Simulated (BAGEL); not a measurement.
# GeH2F2 (SMILES [F][GeH2][F]) at B3LYP/6-31G(d) (density fitting with qzvpp-jkfit, spherical functions)

What is the energy change on altering one bond length of GeH2F2 at B3LYP/6-31G* (density fitting with qzvpp-jkfit, spherical functions)? 

The calculation is run with BAGEL 1.2.2.

3 further runs of the same task are left out: 2 that didn't finish, 1 set aside as unsound or not needed. Runs told in other sessions of the task aren't counted.

## (1) Starting point

The species is GeH2F2 (5 atoms), meant as a singlet with charge 0. SMILES: `[F][GeH2][F]`. The shape is that of a PBE0-D4/def2-TZVP optimisation.

Bond lengths: F1–Ge2 1.724 Å, Ge2–F3 1.724 Å, Ge2–H4 1.527 Å, Ge2–H5 1.527 Å. Angles: F1–Ge2–F3 105.0°, F1–Ge2–H4 107.9°, F1–Ge2–H5 107.9°, F3–Ge2–H4 107.9°, F3–Ge2–H5 107.9°, H4–Ge2–H5 119.3°.

## (2) The energy at B3LYP/6-31G(d) (density fitting with qzvpp-jkfit, spherical functions)

Contents of dft.json:

```json
{ "bagel" : [

{
  "title" : "molecule",
  "basis" : "6-31gs.json",
  "df_basis" : "qzvpp-jkfit",
  "angstrom" : true,
  "geometry" : [
    { "atom" : "F", "xyz" : [      -0.572600,       0.228500,       1.525800 ] },
    { "atom" : "Ge", "xyz" : [       0.103000,      -0.071300,      -0.032200 ] },
    { "atom" : "F", "xyz" : [      -0.974500,       0.694200,      -1.139700 ] },
    { "atom" : "H", "xyz" : [       0.047300,      -1.576200,      -0.286700 ] },
    { "atom" : "H", "xyz" : [       1.446600,       0.651000,      -0.108600 ] }
  ]
},

{ "title" : "ks", "xc_func" : "b3lyp" },

{ "title" : "print", "file" : "orbitals.molden", "orbitals" : true }

]}
```

The basis set 6-31G* is read from a file made from the Basis Set Exchange's data (not shown).

Command:

```sh
BAGEL_NUM_THREADS=1 BAGEL dft.json > dft.out
```

Log:

```text
* using 1 threads per process

  ===============================================================
  ===============================================================

  *** Geometry ***

  { "atom" : "F", "xyz" : [     -1.082057,      0.431802,      2.883344 ] },
  { "atom" : "Ge", "xyz" : [      0.194642,     -0.134737,     -0.060849 ] },
  { "atom" : "F", "xyz" : [     -1.841538,      1.311848,     -2.153721 ] },
  { "atom" : "H", "xyz" : [      0.089384,     -2.978586,     -0.541784 ] },
  { "atom" : "H", "xyz" : [      2.733678,      1.230212,     -0.205224 ] },

  Number of auxiliary basis functions:      456

  Since a DF basis is specified, we compute 2- and 3-index integrals:
    o Being stored without compression. Storage requirement is 0.015 GB

  Number of basis functions:       64
  Number of electrons      :       52

    * METHOD: MOLECULE                             0.16

  *** Kohn-Sham DFT ***

    * Removing 7184 points whose weight is below 1.00e-10
    * Grid points: 67346

  === Nuclear Repulsion ===
   222.0412925925

       - DIIS with orbital gradients will be used.

  === KS iteration (b3lyp / 6-31gs.json) ===
      0      -2190.85036041          0.13776601           0.14
      1      -2000.96826619          0.30206462           0.14
      2      -2171.34957847          0.13459807           0.14
      3      -2168.19390440          0.31001768           0.14
      4      -2176.45127279          0.26899415           0.14
      5      -2181.28928472          0.25590300           0.15
      6      -2180.54543507          0.25802855           0.14
      7      -2170.64296000          0.30908356           0.14
      8      -2178.03691106          0.18738296           0.14
      9      -2268.80419095          0.12711900           0.14
     10      -2271.88768594          0.20864780           0.14
     11      -2272.29072684          0.19971205           0.14
     12      -2241.33057126          0.36472446           0.14
     13      -2220.77353458          0.33465131           0.14
     14      -2252.45557524          0.16336453           0.14
     15      -2273.09054571          0.10032115           0.14
     16      -2277.18780408          0.03792169           0.14
     17      -2277.57736202          0.01907909           0.14
     18      -2277.63340892          0.01423989           0.14
     19      -2277.69209109          0.00404585           0.14
     20      -2277.69782389          0.00101883           0.14
     21      -2277.69804747          0.00023229           0.14
     22      -2277.69805861          0.00014095           0.14
     23      -2277.69806439          0.00000892           0.14
     24      -2277.69806442          0.00000169           0.14
     25      -2277.69806442          0.00000147           0.14
     26      -2277.69806442          0.00000019           0.14
     27      -2277.69806442          0.00000009           0.14
     28      -2277.69806442          0.00000003           0.14
     29      -2277.69806442          0.00000002           0.14
     30      -2277.69806442          0.00000000           0.14
    * SCF iteration converged.

    * Permanent dipole moment:
           (   -0.817740,     0.496901,     0.210182) a.u.

    * METHOD: KS                                   4.54

    * METHOD: PRINT                                0.01

  ===============================================================
```

Run time: 5.1 s. Hardware: 1 thread of Arm Neoverse V2, shared host; peak memory 0.26 GiB.

## (3) The distorted shape

Contents of dft.json:

```json
{ "bagel" : [

{
  "title" : "molecule",
  "basis" : "6-31gs.json",
  "df_basis" : "qzvpp-jkfit",
  "angstrom" : true,
  "geometry" : [
    { "atom" : "F", "xyz" : [   -0.564244,    0.454258,    1.563979 ] },
    { "atom" : "Ge", "xyz" : [    0.111356,    0.154458,    0.005979 ] },
    { "atom" : "F", "xyz" : [   -0.966144,    0.919958,   -1.101521 ] },
    { "atom" : "H", "xyz" : [    0.047300,   -1.576200,   -0.286700 ] },
    { "atom" : "H", "xyz" : [    1.454956,    0.876758,   -0.070421 ] }
  ]
},
{ "title" : "ks", "xc_func" : "b3lyp" },
{ "title" : "print", "file" : "orbitals.molden", "orbitals" : true }

]}
```

The basis set 6-31G* is read from a file made from the Basis Set Exchange's data (not shown).

Command:

```sh
BAGEL_NUM_THREADS=1 BAGEL dft.json > dft.out
```

Log:

```text
* using 1 threads per process

  ===============================================================
  ===============================================================

  *** Geometry ***

  { "atom" : "F", "xyz" : [     -1.066267,      0.858423,      2.955492 ] },
  { "atom" : "Ge", "xyz" : [      0.210432,      0.291883,      0.011299 ] },
  { "atom" : "F", "xyz" : [     -1.825748,      1.738469,     -2.081573 ] },
  { "atom" : "H", "xyz" : [      0.089384,     -2.978586,     -0.541784 ] },
  { "atom" : "H", "xyz" : [      2.749468,      1.656832,     -0.133076 ] },

  Number of auxiliary basis functions:      456

  Since a DF basis is specified, we compute 2- and 3-index integrals:
    o Being stored without compression. Storage requirement is 0.015 GB

  Number of basis functions:       64
  Number of electrons      :       52

    * METHOD: MOLECULE                             0.16

  *** Kohn-Sham DFT ***

    * Removing 7002 points whose weight is below 1.00e-10
    * Grid points: 67528

  === Nuclear Repulsion ===
   220.3458000653

       - DIIS with orbital gradients will be used.

  === KS iteration (b3lyp / 6-31gs.json) ===
      0      -2190.66681226          0.13922095           0.14
      1      -2004.37668186          0.27241913           0.14
      2      -2171.18664990          0.13466503           0.14
      3      -2175.36908964          0.26205855           0.14
      4      -2186.97957604          0.22968540           0.14
      5      -2188.82831809          0.24687871           0.14
      6      -2188.76974608          0.24434789           0.14
      7      -2176.28746053          0.27334121           0.14
      8      -2177.66738101          0.18977367           0.14
      9      -2272.30300250          0.10461513           0.14
     10      -2242.27489698          0.37179547           0.14
     11      -2272.40521917          0.20407546           0.14
     12      -2271.40899957          0.22312925           0.14
     13      -2269.40904535          0.25580357           0.14
     14      -2271.85535031          0.12704618           0.14
     15      -2276.33193768          0.06292612           0.14
     16      -2277.67710439          0.00649420           0.14
     17      -2277.68529180          0.00255082           0.14
     18      -2277.68702264          0.00108865           0.14
     19      -2277.68736169          0.00022043           0.14
     20      -2277.68737853          0.00004761           0.14
     21      -2277.68737841          0.00005373           0.14
     22      -2277.68737925          0.00000184           0.14
     23      -2277.68737925          0.00000045           0.14
     24      -2277.68737925          0.00000026           0.14
     25      -2277.68737925          0.00000021           0.14
     26      -2277.68737925          0.00000003           0.14
     27      -2277.68737925          0.00000001           0.14
     28      -2277.68737925          0.00000001           0.14
     29      -2277.68737925          0.00000000           0.14
    * SCF iteration converged.

    * Permanent dipole moment:
           (   -0.824743,     0.364949,     0.188187) a.u.

    * METHOD: KS                                   4.35

    * METHOD: PRINT                                0.01

  ===============================================================
```

It took 4.8 s on 1 thread of Arm Neoverse V2, shared host; peak memory 0.26 GiB.

## (4) What came out

Level: B3LYP/6-31G* (density fitting with qzvpp-jkfit, spherical functions).

```
                                                          quantity           value
                                         first shape: total energy  -2277.69806 Eh
                                        first shape: dipole moment          2.49 D
                                          first shape: HOMO energy        -9.51 eV
                                          first shape: LUMO energy         0.01 eV
                                        first shape: HOMO–LUMO gap         9.52 eV
                                     distorted shape: total energy  -2277.68738 Eh
                                    distorted shape: dipole moment          2.34 D
                                      distorted shape: HOMO energy        -9.27 eV
                                      distorted shape: LUMO energy        -0.39 eV
                                    distorted shape: HOMO–LUMO gap         8.88 eV
energy change with the Ge2–H4 bond stretched from 1.527 to 1.756 Å        0.291 eV
```

**Reading.** With the Ge2–H4 bond stretched from 1.527 to 1.756 Å the energy rises by 0.29 eV (6.7 kcal/mol). The first shape isn't relaxed at this level, so the change isn't measured from a minimum.
